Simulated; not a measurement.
# SnF4: the cost of one run

Method: DFT PBE, scalar-relativistic, plane waves, PAW.

**1. The starting structure**

It takes space group I4/mmm (No. 139, tetragonal). Conventional cell: a = 4.050 Å, b = 4.050 Å, c = 7.930 Å, α = 90.00°, β = 90.00°, γ = 90.00°. Sn (site symmetry 4/mmm) is surrounded by 6 F at 1.88 to 2.03 Å. Around F (site symmetry 4mm) lie 1 Sn at 1.88 Å. F (site symmetry mmm) is surrounded by 2 Sn at 2.03 Å.

Coordinates:

```xyz
5
Lattice="-2.0250 2.0250 3.9650 2.0250 -2.0250 3.9650 2.0250 2.0250 -3.9650" Properties=species:S:1:pos:R:3 pbc="T T T"
Sn    0.0000    0.0000    0.0000
F     0.0000    0.0000    1.8794
F     0.0000    0.0000    6.0506
F     0.0000    2.0250    0.0000
F     2.0250    0.0000    0.0000
```

The start is a polymorph listed in a database, not an invented cell.

**2. The guess as it stands, on a coarse mesh**

Input file input.yaml:

```yaml
crystal:
  lattice:
    - [-2.0250001, 2.0250001, 3.96499991]
    - [2.0250001, -2.0250001, 3.96499991]
    - [2.0250001, 2.0250001, -3.96499991]
  atoms:
    - { symbol: Sn, position: [0.0, 0.0, 0.0] }
    - { symbol: F, position: [0.237, 0.237, 0.0] }
    - { symbol: F, position: [0.763, 0.763, 0.0] }
    - { symbol: F, position: [0.5, 0.0, 0.5] }
    - { symbol: F, position: [0.0, 0.5, 0.5] }
basis:
  ecutwfc: 420
kpoints:
  mp_grid: { grid: [6, 6, 6] }
hamiltonian:
  xc: pbe
scf:
  occupations: { method: gaussian, width: 0.1 }
  lower_state_search: "off"
output:
  forces: true
  stress: true
  eigenvalues: true
```

On the command line:

```console
> dft run input.yaml --threads 1 --pin off --max-ram 2560MiB --backend cpu --events-out ev --progress --plain --runs-dir out
```

Q: Estimate wall time and peak memory on 1 thread of Arm Neoverse V2, shared host.

About 2.6 s, with a peak of 0.34 GiB.
